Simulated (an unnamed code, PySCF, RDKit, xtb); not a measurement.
# Isomers of CH6CdOSi, a sample narrowed down, part 2 of 2

A sample of isomers of CH6CdOSi is drawn. Aim: find which of them has the lowest free energy at 298.15 K, then its properties. The sample is small against all isomers, and the most stable one of this formula need not be in it. One structure proposed beforehand is put among the starts (marked given), to see whether the search confirms or beats it.

xtb, the unnamed code and PySCF; isolated molecules.

### Step 11. c474 at CCSD(T)/def2-SVP

Contents of input.yaml:

```yaml
crystal:
  periodic: [false, false, false]
  atoms:
    - {symbol: C, position_ang: [1.091778, -1.704577, 0.887420]}
    - {symbol: Cd, position_ang: [-0.777704, 2.220795, -1.032241]}
    - {symbol: O, position_ang: [0.742917, -0.485657, 0.271055]}
    - {symbol: Si, position_ang: [-0.862263, 0.005641, 0.141088]}
    - {symbol: H, position_ang: [-0.695474, 3.710634, -1.823308]}
    - {symbol: H, position_ang: [0.779333, -1.734456, 1.949560]}
    - {symbol: H, position_ang: [-1.649049, -1.054207, -0.587502]}
    - {symbol: H, position_ang: [0.635350, -2.573104, 0.373538]}
    - {symbol: H, position_ang: [-1.480825, 0.054137, 1.515221]}
    - {symbol: H, position_ang: [2.186577, -1.820554, 0.849087]}
basis:
  gaussian:
    orbitals: def2-SVP
correlation:
  method: ccsd_t
  frozen_orbitals: {H: 0, Cd: 0, Si: 5, O: 1, C: 1}
```

Run with:

```sh
$ dft run input.yaml --threads 2 --pin off --max-ram 4350MiB --events-out events.jsonl --progress --plain --runs-dir runs
```

What it wrote, cut to the lines that bear on the results:

```text
Warning: RAYON_NUM_THREADS=2 ignored (pool sized by the plan → 2); use --threads N
Functional definition: HF
  name "HF"
[...]
1079 factors; integrals over basis functions are off by at most 1.6e-3 eV
[...]
mean field -15559.57996895 eV, -571.8040171968 hartree, gradient 1.3e-6 eV, S^2 0.000000; 0 other end points of the search recorded, 0 dependent functions left out
7 core orbitals not correlated, not the lowest: weight in the atoms' cores, before any rotation towards them, 1.000 or more for the frozen orbitals, at most 0.000 for the correlated occupied ones
reference -15559.57996895 eV, -571.8040171968 hartree; 20, 20 occupied and 80, 80 virtual orbitals, 1079 factors
second order -21.96417611 eV of doubles, -0.00000000 eV of singles
cycle   1  -22.03257417 eV  change   -6.8e-2 eV  update   1.1e-1
[...]
cycle   9  -22.71817109 eV  change   -3.1e-5 eV  update   2.7e-5
perturbative correction -0.56458205 eV, -0.0207480077 hartree
Total energy: -15582.86272209 eV, -572.6596425932 hartree
```

Wall time 41 s (2 threads of AMD EPYC (Zen 3), shared host); peak memory 0.59 GiB.

### Step 12. The ranking

Energies in kcal/mol from c301; G adds the thermal terms to the CCSD(T)/def2-SVP + MP2/def2-TZVPP - MP2/def2-SVP energy. The columns left of the relaxed level are at the tight-binding geometries.

| label | SMILES | spin | GFN2-xTB | HF/STO-3G | r2SCAN-D4/def2-SVP | r2SCAN-D4/def2-SVP, relaxed | HF/def2-SVP | MP2/def2-SVP | CCSD(T)/def2-SVP + MP2/def2-TZVPP - MP2/def2-SVP | G | share at equilibrium | T1 |
| --- | --- | --- | --- | --- | --- | --- | --- | --- | --- | --- | --- | --- |
| c301 | [CH3][Cd][O][SiH3] ‡ | singlet | 0.0 | 0.0 | 0.0 | 0.0 | 0.0 | 0.0 | 0.0 | 0.0 | 100.0 % | 0.014 |
| c474 | [CH3][O][SiH2][CdH] ‡ | singlet | -2.8 | 9.0 | 9.2 | 19.3 | 18.8 | 25.6 | 23.2 | 24.2 | < 0.1 % | 0.012 |

‡ marks the bonded skeleton alone, with all bonds drawn single: no Lewis structure was assigned that passes a check against the bond lengths.

Lowest found: c301, `[CH3][Cd][O][SiH3]` ‡, a singlet of point group C1. Bond lengths: C1–Cd2 2.080 Å, Cd2–O3 1.973 Å, O3–Si4 1.641 Å, C1–H5 1.100 Å, C1–H6 1.100 Å, C1–H7 1.100 Å, Si4–H8 1.496 Å, Si4–H9 1.504 Å, Si4–H10 1.503 Å. Some angles: C1–Cd2–O3 177.2°, Cd2–O3–Si4 138.9°, Cd2–C1–H5 109.9°, Cd2–C1–H6 110.0°, Cd2–C1–H7 110.0°, O3–Si4–H8 110.2°, O3–Si4–H9 112.6°, O3–Si4–H10 112.5°, H5–C1–H6 108.9°, H5–C1–H7 108.9°.

```xyz
10

C    -1.4900    0.4752   -2.3741
Cd   -0.3963    0.4202   -0.6056
O     0.6488    0.4628    1.0675
Si    1.2240   -0.5843    2.1921
H    -1.5268   -0.5284   -2.8221
H    -1.0188    1.1674   -3.0870
H    -2.5166    0.8132   -2.1709
H     1.9547    0.1601    3.2650
H     0.1311   -1.3754    2.8557
H     2.1785   -1.5891    1.6094
```

‡ marks the bonded skeleton alone, with all bonds drawn single: no Lewis structure was assigned that passes a check against the bond lengths.

### Step 13. Density, orbitals and dipole (PBE0/def2-TZVPD)

Contents of input.yaml:

```yaml
crystal:
  periodic: [false, false, false]
  atoms:
    - symbol: C
      position_ang: [-1.490026, 0.475173, -2.374139]
    - symbol: Cd
      position_ang: [-0.396343, 0.420224, -0.605589]
    - symbol: O
      position_ang: [0.648847, 0.462777, 1.067529]
    - symbol: Si
      position_ang: [1.223976, -0.584271, 2.192095]
    - symbol: H
      position_ang: [-1.526766, -0.528370, -2.822104]
    - symbol: H
      position_ang: [-1.018764, 1.167414, -3.087024]
    - symbol: H
      position_ang: [-2.516567, 0.813155, -2.170940]
    - symbol: H
      position_ang: [1.954685, 0.160123, 3.265035]
    - symbol: H
      position_ang: [0.131145, -1.375367, 2.855722]
    - symbol: H
      position_ang: [2.178470, -1.589109, 1.609423]
basis:
  gaussian: {orbitals: def2-TZVPD}
hamiltonian: {xc: pbe0}
output: {forces: true, orbitals: {seedname: orbitals}}
```

Run with:

```sh
$ dft run input.yaml --threads 2 --pin off --max-ram 4350MiB --events-out events.jsonl --progress --plain --runs-dir runs
```

What it wrote, cut to the lines that bear on the results:

```text
Warning: RAYON_NUM_THREADS=2 ignored (pool sized by the plan → 2); use --threads N
Functional definition: PBE0
  name "PBE0"
[...]
1380 factors; their error is unknown
[...]
mean field -15620.12689440 eV, -574.0290756669 hartree, gradient 3.7e-5 eV, S^2 0.000000; 0 other end points of the search recorded, 0 dependent functions left out
[...]
reference -15620.12693627 eV, -574.0290772055 hartree; 27, 27 occupied and 187, 187 virtual orbitals, 1380 factors
[...]
Atom 5 at    -1.018764     1.167414    -3.087024 Å, force    -0.134817    -0.196749     0.209468 eV/Å
Atom 6 at    -2.516567     0.813155    -2.170940 Å, force     0.296295    -0.093324    -0.056984 eV/Å
Atom 7 at     1.954685     0.160123     3.265035 Å, force    -0.068288    -0.028314    -0.107834 eV/Å
Atom 8 at     0.131145    -1.375367     2.855722 Å, force     0.077856     0.091678    -0.086081 eV/Å
Atom 9 at     2.178470    -1.589109     1.609423 Å, force    -0.096946     0.110304     0.020134 eV/Å
Dipole moment:    -0.344261     0.049229    -0.563357 e Å
```

Run time: 16 s. Hardware: 2 threads of AMD EPYC (Zen 3), shared host; peak memory 0.56 GiB.

### Step 14. Frequencies after a tight-binding relaxation (GFN2-xTB)

Contents of start.xyz:

```xyz
10
c301
C     -1.490026     0.475173    -2.374139
Cd    -0.396343     0.420224    -0.605589
O      0.648847     0.462777     1.067529
Si     1.223976    -0.584271     2.192095
H     -1.526766    -0.528370    -2.822104
H     -1.018764     1.167414    -3.087024
H     -2.516567     0.813155    -2.170940
H      1.954685     0.160123     3.265035
H      0.131145    -1.375367     2.855722
H      2.178470    -1.589109     1.609423
```

Run with:

```sh
$ xtb start.xyz --gfn 2 --ohess tight
```

What it wrote, cut to the lines that bear on the results:

```text
[...]
         ::                     SUMMARY                     ::
         :::::::::::::::::::::::::::::::::::::::::::::::::::::
         :: total energy             -11.596021472836 Eh    ::
         :: gradient norm              0.000133935677 Eh/a0 ::
         :: HOMO-LUMO gap              2.988106054657 eV    ::
         ::.................................................::
         :: SCC energy               -11.694788254272 Eh    ::
         :: -> isotropic ES            0.093587664093 Eh    ::
         :: -> anisotropic ES          0.006776220496 Eh    ::
         :: -> anisotropic XC          0.006250639561 Eh    ::
         :: -> dispersion             -0.005342508086 Eh    ::
         :: repulsion energy           0.098766781436 Eh    ::
         :: add. restraining           0.000000000000 Eh    ::
         :: total charge               0.000000000000 e     ::
         :::::::::::::::::::::::::::::::::::::::::::::::::::::
[...]
          | TOTAL ENERGY              -11.596021472843 Eh   |
          | TOTAL ENTHALPY            -11.526757776367 Eh   |
          | TOTAL FREE ENERGY         -11.572184552398 Eh   |
          | GRADIENT NORM               0.000134090320 Eh/α |
[...]
```

### Step 15. Electronic excitations (TD-CAM-B3LYP/def2-SVPD)

An in-house driver calls PySCF's response routines at TD-CAM-B3LYP/def2-SVPD; it has no typed input.

What it wrote:

```text
coarse grid: 39816 points
cycle   1  E = -571.8083271526  dE = -1.218e+01  |g| = 2.511e+00  |ddm| = 8.253e+00
cycle   2  E = -520.6660558420  dE =  5.114e+01  |g| = 9.430e+00  |ddm| = 9.233e+01
cycle   3  E = -573.7410063220  dE = -5.307e+01  |g| = 9.151e-01  |ddm| = 9.206e+01
cycle   4  E = -573.7483774469  dE = -7.371e-03  |g| = 1.037e+00  |ddm| = 2.375e+00
cycle   5  E = -573.9418445623  dE = -1.935e-01  |g| = 6.798e-02  |ddm| = 8.683e-01
cycle   6  E = -573.9427553648  dE = -9.108e-04  |g| = 5.510e-02  |ddm| = 1.547e-01
cycle   7  E = -573.9435148293  dE = -7.595e-04  |g| = 8.316e-03  |ddm| = 7.210e-02
cycle   8  E = -573.9435462995  dE = -3.147e-05  |g| = 3.153e-03  |ddm| = 1.943e-02
cycle   9  E = -573.9435499593  dE = -3.660e-06  |g| = 1.111e-03  |ddm| = 6.189e-03
final grid: 80984 points
cycle  10  E = -573.9435572278  dE = -5.029e-07  |g| = 8.534e-04  |ddm| = 3.747e-03
cycle  11  E = -573.9435572676  dE = -3.983e-08  |g| = 8.813e-04  |ddm| = 2.219e-03
cycle  12  E = -573.9435574049  dE = -1.373e-07  |g| = 1.862e-04  |ddm| = 1.019e-03
cycle  13  E = -573.9435574125  dE = -7.678e-09  |g| = 5.870e-05  |ddm| = 2.431e-04
cycle  14  E = -573.9435574144  dE = -1.863e-09  |g| = 1.667e-05  |ddm| = 1.539e-04
cycle  15  E = -573.9435574145  dE = -8.924e-11  |g| = 3.484e-06  |ddm| = 3.962e-05
converged SCF energy = -573.9435574145

Static polarisability (au): isotropic 74.212, principal 61.446 61.726 99.464

Singlet excitations
state   eV       nm        f      main configurations
  1   5.8992    210.2   0.00520   H->L 0.89
  2   6.1824    200.5   0.04954   H-1->L 0.82
  3   6.6639    186.1   0.00196   H->L+1 0.91
  4   6.7480    183.7   0.01450   H-1->L+1 0.53, H->L+2 0.35
  5   6.7779    182.9   0.02252   H-1->L+2 0.88
  6   6.8921    179.9   0.07318   H->L+2 0.32, H-2->L 0.31, H-1->L+1 0.27
  7   7.0139    176.8   0.38160   H-2->L 0.53, H->L+2 0.23
  8   7.3593    168.5   0.07760   H-2->L+2 0.66, H-2->L+1 0.22

Triplet excitations (Tamm-Dancoff, eV): 5.5133 5.5825 5.9133
```

The roots found:

```csv
excited state,energy (eV),strength
1,5.899,0.0052
2,6.182,0.0495
3,6.664,0.0020
4,6.748,0.0145
5,6.778,0.0225
6,6.892,0.0732
7,7.014,0.3816
8,7.359,0.0776
```

### Step 16. The cation at the same geometry (PBE0/def2-TZVPD)

input.yaml, as its differences from that of step 13:

```diff
@@ -1 +1,4 @@
+basis:
+  gaussian:
+    orbitals: def2-TZVPD
 crystal:
@@ -23,5 +26,7 @@
       position_ang: [2.178470, -1.589109, 1.609423]
-basis:
-  gaussian: {orbitals: def2-TZVPD}
-hamiltonian: {xc: pbe0}
-output: {forces: true, orbitals: {seedname: orbitals}}
+total_charge: 1
+magnetization:
+  spin_polarized: true
+  initial_magnetization: 1
+hamiltonian:
+  xc: {name: PBE0}
```

Run with:

```sh
$ dft run input.yaml --threads 2 --pin off --max-ram 4350MiB --events-out events.jsonl --progress --plain --runs-dir runs
```

What it wrote, cut to the lines that bear on the results:

```text
Warning: RAYON_NUM_THREADS=2 ignored (pool sized by the plan → 2); use --threads N
[... 2 set-up lines as earlier in the session ...]
[...]
1380 factors; their error is unknown
[...]
mean field -15610.41750995 eV, -573.6722623695 hartree, gradient 9.2e-6 eV, S^2 0.765890; 5 other end points of the search recorded, 0 dependent functions left out
reference -15610.41755134 eV, -573.6722638905 hartree; 27, 26 occupied and 187, 188 virtual orbitals, 1380 factors
Total energy: -15610.41755134 eV, -573.6722638905 hartree
```

Run time: 2.9 min. Hardware: 2 threads of AMD EPYC (Zen 3), shared host; peak memory 1 GiB.

Difference from the parent: 9.71 eV.

### Step 17. The anion at the same geometry (PBE0/def2-TZVPD)

Contents of input.yaml:

```yaml
crystal:
  periodic: [false, false, false]
  atoms:
    - {symbol: C, position_ang: [-1.490026, 0.475173, -2.374139]}
    - {symbol: Cd, position_ang: [-0.396343, 0.420224, -0.605589]}
    - {symbol: O, position_ang: [0.648847, 0.462777, 1.067529]}
    - {symbol: Si, position_ang: [1.223976, -0.584271, 2.192095]}
    - {symbol: H, position_ang: [-1.526766, -0.528370, -2.822104]}
    - {symbol: H, position_ang: [-1.018764, 1.167414, -3.087024]}
    - {symbol: H, position_ang: [-2.516567, 0.813155, -2.170940]}
    - {symbol: H, position_ang: [1.954685, 0.160123, 3.265035]}
    - {symbol: H, position_ang: [0.131145, -1.375367, 2.855722]}
    - {symbol: H, position_ang: [2.178470, -1.589109, 1.609423]}
basis:
  gaussian:
    orbitals: def2-TZVPD
total_charge: -1
magnetization:
  spin_polarized: true
  initial_magnetization: 1
hamiltonian:
  xc: {name: PBE0}
scf:
  lower_state_search: off
```

Run with:

```sh
$ dft run input.yaml --threads 2 --pin off --max-ram 4350MiB --events-out events.jsonl --progress --plain --runs-dir runs
```

What it wrote, cut to the lines that bear on the results:

```text
Warning: RAYON_NUM_THREADS=2 ignored (pool sized by the plan → 2); use --threads N
[... 2 set-up lines as earlier in the session ...]
[...]
1380 factors; their error is unknown
[...]
mean field -15619.74222320 eV, -574.0149392610 hartree, gradient 2.9e-6 eV, S^2 0.751674; 0 other end points of the search recorded, 0 dependent functions left out
reference -15619.74226893 eV, -574.0149409416 hartree; 28, 27 occupied and 186, 187 virtual orbitals, 1380 factors
Total energy: -15619.74226893 eV, -574.0149409416 hartree
Checks for a lower state left out: stability, starts, cluster_reference, orbital_swaps, neighbouring_geometries, increment
```

Wall time 26 s (2 threads of AMD EPYC (Zen 3), shared host); peak memory 0.65 GiB.

Parent less the species with the added electron: -0.38 eV. The extra electron isn't bound at this geometry, so the number measures the basis, not the molecule.

### Step 18. The triplet at the same geometry (PBE0/def2-TZVPD)

Contents of input.yaml:

```yaml
crystal:
  periodic: [false, false, false]
  atoms:
    - symbol: C
      position_ang: [-1.490026, 0.475173, -2.374139]
    - symbol: Cd
      position_ang: [-0.396343, 0.420224, -0.605589]
    - symbol: O
      position_ang: [0.648847, 0.462777, 1.067529]
    - symbol: Si
      position_ang: [1.223976, -0.584271, 2.192095]
    - symbol: H
      position_ang: [-1.526766, -0.528370, -2.822104]
    - symbol: H
      position_ang: [-1.018764, 1.167414, -3.087024]
    - symbol: H
      position_ang: [-2.516567, 0.813155, -2.170940]
    - symbol: H
      position_ang: [1.954685, 0.160123, 3.265035]
    - symbol: H
      position_ang: [0.131145, -1.375367, 2.855722]
    - symbol: H
      position_ang: [2.178470, -1.589109, 1.609423]
basis:
  gaussian: {orbitals: def2-TZVPD}
magnetization: {spin_polarized: true, initial_magnetization: 2}
hamiltonian: {xc: {name: PBE0}}
```

Run with:

```sh
$ dft run input.yaml --threads 2 --pin off --max-ram 4350MiB --events-out events.jsonl --progress --plain --runs-dir runs
```

What it wrote, cut to the lines that bear on the results:

```text
Warning: RAYON_NUM_THREADS=2 ignored (pool sized by the plan → 2); use --threads N
[... 2 set-up lines as earlier in the session ...]
[...]
1380 factors; their error is unknown
[...]
mean field -15614.85269398 eV, -573.8352523764 hartree, gradient 5.4e-6 eV, S^2 2.008969; 6 other end points of the search recorded, 0 dependent functions left out
reference -15614.85274300 eV, -573.8352541780 hartree; 28, 26 occupied and 186, 188 virtual orbitals, 1380 factors
Total energy: -15614.85274300 eV, -573.8352541780 hartree
```

Wall time 2.3 min (2 threads of AMD EPYC (Zen 3), shared host); peak memory 1 GiB.

It lies 5.27 eV above the singlet.

### Step 19. Summary of results

This closing draws on all 2 parts.

```
                                                     quantity                                                                    value
                                       lowest structure found                                        [CH3][Cd][O][SiH3] ‡, singlet, C1
                                                next finalist                [CH3][O][SiH2][CdH] ‡, singlet, 24.2 kcal/mol higher in G
                    share at equilibrium, among the finalists                                                                  100.0 %
                                                       funnel  18 starts, 13 minima at GFN2-xTB, 8 screening runs, 4 relaxed, 2 ranked
harmonic wavenumbers, lowest and highest (r2SCAN-D4/def2-SVP)                                                         4i and 3170 cm⁻¹
                          rotational constants, same geometry                                            0.9728, 0.03893, 0.03821 cm⁻¹
                              dipole moment (PBE0/def2-TZVPD)                                                                   3.18 D
                                HOMO energy (PBE0/def2-TZVPD)                                                                 -7.79 eV
                                LUMO energy (PBE0/def2-TZVPD)                                                                 -0.95 eV
                              HOMO–LUMO gap (PBE0/def2-TZVPD)                                                                  6.84 eV
                   lowest excitation (TD-CAM-B3LYP/def2-SVPD)                                                      5.90 eV (f = 0.005)
                 strongest of the states computed, same level                                                      7.01 eV (f = 0.382)
          lowest triplet excitation, same level, Tamm-Dancoff                                                                  5.51 eV
                                   vertical ionisation energy                                                                  9.71 eV
                                   vertical electron affinity                       -0.38 eV (unbound: the value depends on the basis)
                                vertical triplet less singlet                                                                 +5.27 eV
```

The search ends on `[CH3][Cd][O][SiH3]` ‡. The margin of 24.2 kcal/mol over the next finalist is beyond the usual error of the last level; it says nothing of structures that weren't ranked. HF/STO-3G, r2SCAN-D4/def2-SVP, r2SCAN-D4/def2-SVP, relaxed, HF/def2-SVP and MP2/def2-SVP already put its bonding pattern lowest among the structures in one piece; GFN2-xTB favours the singlet [CH3][SiH][O].[CdH2] ‡ (c317, not a finalist). Spin-orbit coupling, which matters for elements this heavy, is left out. A candidate that fell apart on refinement lay below the next finalist; fragments are not ranked, and their entropy would favour them further. The search is not exhaustive (a finite list of starts, one conformer a finalist), so a lower isomer can't be ruled out. Only 1 drawn pattern was tried, so whole families of isomers are missing, and the result ranks this sample alone.

‡ marks the bonded skeleton alone, with all bonds drawn single: no Lewis structure was assigned that passes a check against the bond lengths.
